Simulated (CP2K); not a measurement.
# GaBr (SMILES [Ga][Br]): HF/STO-3G

Aim: the energy change on altering one bond length of GaBr at HF/STO-3G, from 2 runs. 

Program for the calculation: CP2K 2026.2.

6 further runs of the same task are left out: 3 that didn't finish, 3 set aside as unsound or not needed.

## Step 1: The system as given

GaBr: 2 atoms, total charge 0, spin state singlet. As SMILES, `[Ga][Br]`. Geometry: relaxed at PBE0-D4/def2-TZVP.

Bond lengths: Ga1–Br2 2.374 Å.

## Step 2: A single-point energy at HF/STO-3G

molecule.xyz

```xyz
2

Ga     0.000000     0.000000     0.013830
Br     0.000000     0.000000     2.388120
```

run.inp

```
&GLOBAL
  PROJECT_NAME run
  RUN_TYPE ENERGY
  PRINT_LEVEL MEDIUM
&END GLOBAL

&FORCE_EVAL
  METHOD QUICKSTEP
  &DFT
    BASIS_SET_FILE_NAME ./sto_3g.basis
    POTENTIAL_FILE_NAME POTENTIAL
    &QS
      METHOD GAPW
      EPS_DEFAULT 1.0E-10
    &END QS
    # plane-wave cutoff in Ry
    &MGRID
      CUTOFF 280
      REL_CUTOFF 50
      NGRIDS 4
    &END MGRID
    # isolated system
    &POISSON
      PERIODIC NONE
      POISSON_SOLVER MULTIPOLE
    &END POISSON
    # SCF settings
    &SCF
      SCF_GUESS ATOMIC
      EPS_SCF 1.0E-07
      MAX_SCF 150
      ADDED_MOS 3
      &DIAGONALIZATION
        ALGORITHM STANDARD
      &END DIAGONALIZATION
      &MIXING
        METHOD DIRECT_P_MIXING
        ALPHA 0.4
      &END MIXING
    &END SCF
    &XC
      &XC_FUNCTIONAL NONE
      &END XC_FUNCTIONAL
      # exact exchange
      &HF
        FRACTION 1
        &SCREENING
          EPS_SCHWARZ 1.0E-10
        &END SCREENING
        &MEMORY
          MAX_MEMORY 1050
        &END MEMORY
      &END HF
    &END XC
    # extra output
    &PRINT
      &MOMENTS
        PERIODIC F
        REFERENCE COM
        MAX_MOMENT 1
      &END MOMENTS
      &MO ON
        ENERGIES T
        OCCUPATION_NUMBERS T
        NDIGITS 6
        &EACH
          QS_SCF 0
        &END EACH
        ADD_LAST NUMERIC
      &END MO
      &LOWDIN ON
      &END LOWDIN
      &HIRSHFELD OFF
      &END HIRSHFELD
    &END PRINT
  &END DFT
  # structure
  &SUBSYS
    # vacuum box
    &CELL
      ABC 7 7 9.4
      PERIODIC NONE
    &END CELL
    &TOPOLOGY
      COORD_FILE_NAME molecule.xyz
      COORD_FILE_FORMAT XYZ
      &CENTER_COORDINATES
      &END CENTER_COORDINATES
    &END TOPOLOGY
    &KIND Ga
      BASIS_SET STO-3G
      POTENTIAL ALL
      LEBEDEV_GRID 194
      RADIAL_GRID 100
    &END KIND
    &KIND Br
      BASIS_SET STO-3G
      POTENTIAL ALL
      LEBEDEV_GRID 194
      RADIAL_GRID 100
    &END KIND
  &END SUBSYS
&END FORCE_EVAL
```

Launch:

```sh
$ OMP_NUM_THREADS=1 cp2k.psmp -i run.inp > run.out 2>&1
```

The program printed, shortened:

```text
CP2K| version string:                                       CP2K version 2026.2
[...]
 GLOBAL| Method name                                                        CP2K
[...]
 GLOBAL| Run type                                                         ENERGY
[...]
 DFT| Spin restricted Kohn-Sham (RKS) calculation                            RKS
 DFT| Multiplicity                                                             1
[...]
 DFT| Charge                                                                   0
[...]
 QS| Method:                                                                GAPW
[...]
 QS| Density cutoff [a.u.]:                                                140.0
[...]
 QS| Relative density cutoff [a.u.]:                                        25.0
[...]
                             - Atoms:                                          2
[...]
                             - Spherical basis functions:                     36
[...]
 Number of electrons:                                                         66
[...]
     1 P_Mix/Diag. 0.40E+00    1.1     0.49393329     -4445.2663931250 -4.45E+03
[...]
    44 DIIS/Diag.  0.87E-07    0.1     0.00000006     -4445.5433608245 -1.82E-12
  *** SCF run converged in    44 steps ***
[...]
  Overlap energy of the core charge distribution:               0.00000003542148
  Self energy of the core charge distribution:              -1244.38345391681150
  Core Hamiltonian energy:                                  -3501.50439469602679
  Hartree energy:                                             122.93592832012777
  Exchange-correlation energy:                                  0.00000000000000
  Hartree-Fock Exchange energy:                              -165.40690721448760
[...]
                     Mulliken Population Analysis
 #  Atom  Element  Kind  Atomic population                           Net charge
       1     Ga       1         30.713443                              0.286557
       2     Br       2         35.286557                             -0.286557
 # Total charge                             66.000000                 -0.000000
[...]
  Dipole moment [Debye]
    X=  0.1838385E-07 Y=  0.1839277E-07 Z= -0.1765812E+01  Total=      1.7658122
 ENERGY| Total FORCE_EVAL ( QS ) energy [hartree]          -4445.543360824502997
[...]
```

Wall time 5.7 s (1 thread of Arm Neoverse V2, shared host); peak memory 0.31 GiB.

## Step 3: The distorted shape at the same level

molecule.xyz

```xyz
2

Ga     0.000000     0.000000    -0.342280
Br     0.000000     0.000000     2.388120
```

job.inp

```
&global
  project job
  run_type ENERGY
  print_level MEDIUM
&end global

&force_eval
  method Quickstep
  &dft
    basis_set_file_name ./sto_3g.basis
    potential_file_name POTENTIAL
    charge 0
    multiplicity 1
    ! Quickstep
    &qs
      method GAPW
      eps_default 1.0E-10
    &end qs
    ! real-space grids
    &mgrid
      cutoff 280
      rel_cutoff 50
      ngrids 4
    &end mgrid
    ! cluster boundary conditions
    &poisson
      periodic NONE
      poisson_solver MULTIPOLE
    &end poisson
    &scf
      scf_guess ATOMIC
      eps_scf 1.0E-07
      max_scf 80
      added_mos 10
      &diagonalization
        algorithm STANDARD
      &end diagonalization
      &mixing
        method DIRECT_P_MIXING
        alpha 0.4
      &end mixing
    &end scf
    ! exchange and correlation
    &xc
      &xc_functional NONE
      &end xc_functional
      &hf
        fraction 1
        &screening
          eps_schwarz 1.0E-10
          screen_on_initial_p F
        &end screening
        &interaction_potential
          potential_type COULOMB
        &end interaction_potential
        &memory
          max_memory 1050
        &end memory
      &end hf
    &end xc
    &print
      &moments
        periodic F
        reference COM
        max_moment 1
      &end moments
      &mo ON
        energies T
        occupation_numbers T
        ndigits 6
        &each
          qs_scf 0
        &end each
        add_last NUMERIC
      &end mo
      &lowdin ON
      &end lowdin
      &hirshfeld OFF
      &end hirshfeld
    &end print
  &end dft
  ! structure
  &subsys
    ! vacuum box
    &cell
      abc [angstrom] 7 7 9.7
      periodic NONE
    &end cell
    &topology
      coord_file_name molecule.xyz
      coord_file_format XYZ
      &center_coordinates
      &end center_coordinates
    &end topology
    &kind Ga
      basis_set STO-3G
      potential ALL
      lebedev_grid 194
      radial_grid 100
    &end kind
    &kind Br
      basis_set STO-3G
      potential ALL
      lebedev_grid 194
      radial_grid 100
    &end kind
  &end subsys
&end force_eval
```

Launch:

```sh
$ OMP_NUM_THREADS=1 cp2k.psmp -i job.inp -o job.out
```

The program printed, shortened:

```text
CP2K| version string:                                       CP2K version 2026.2
[...]
 GLOBAL| Method name                                                        CP2K
[...]
 GLOBAL| Run type                                                         ENERGY
[...]
 DFT| Spin restricted Kohn-Sham (RKS) calculation                            RKS
 DFT| Multiplicity                                                             1
[...]
 DFT| Charge                                                                   0
[...]
 QS| Method:                                                                GAPW
[...]
 QS| Density cutoff [a.u.]:                                                140.0
[...]
 QS| Relative density cutoff [a.u.]:                                        25.0
[...]
                             - Atoms:                                          2
[...]
                             - Spherical basis functions:                     36
[...]
 Number of electrons:                                                         66
[...]
     1 P_Mix/Diag. 0.40E+00    1.1     0.41133812     -4445.1080222637 -4.45E+03
[...]
    31 DIIS/Diag.  0.13E-06    0.1     0.00000005     -4445.4924129171 -4.55E-12
  *** SCF run converged in    31 steps ***
[...]
  Overlap energy of the core charge distribution:               0.00000000003581
  Self energy of the core charge distribution:              -1244.38345391681150
  Core Hamiltonian energy:                                  -3501.64936131589457
  Hartree energy:                                             122.56628834947917
  Exchange-correlation energy:                                  0.00000000000000
  Hartree-Fock Exchange energy:                              -165.48567396201798
[...]
                     Mulliken Population Analysis
 #  Atom  Element  Kind  Atomic population                           Net charge
       1     Ga       1         30.614583                              0.385417
       2     Br       2         35.385417                             -0.385417
 # Total charge                             66.000000                  0.000000
[...]
  Dipole moment [Debye]
    X= -0.1747702E-06 Y= -0.1747926E-06 Z= -0.3925604E+01  Total=      3.9256041
 ENERGY| Total FORCE_EVAL ( QS ) energy [hartree]          -4445.492412917148613
[...]
```

Wall time 4.5 s (1 thread of Arm Neoverse V2, shared host); peak memory 0.32 GiB.

## Step 4: Outcome

At HF/STO-3G:

| quantity | value |
| --- | --- |
| first shape: total energy | -4445.54336 Eh |
| first shape: dipole moment | 1.77 D |
| first shape: HOMO energy | -4.99 eV |
| first shape: LUMO energy | 4.57 eV |
| first shape: HOMO–LUMO gap | 9.57 eV |
| distorted shape: total energy | -4445.49241 Eh |
| distorted shape: dipole moment | 3.93 D |
| distorted shape: HOMO energy | -5.06 eV |
| distorted shape: LUMO energy | 4.00 eV |
| distorted shape: HOMO–LUMO gap | 9.06 eV |
| energy change with the Ga1–Br2 bond stretched from 2.374 to 2.730 Å | 1.386 eV |

In words: With the Ga1–Br2 bond stretched from 2.374 to 2.730 Å the energy rises by 1.39 eV (134 kJ/mol). The first shape isn't relaxed at this level, so the change isn't measured from a minimum. The minimal basis adds a large error of its own.
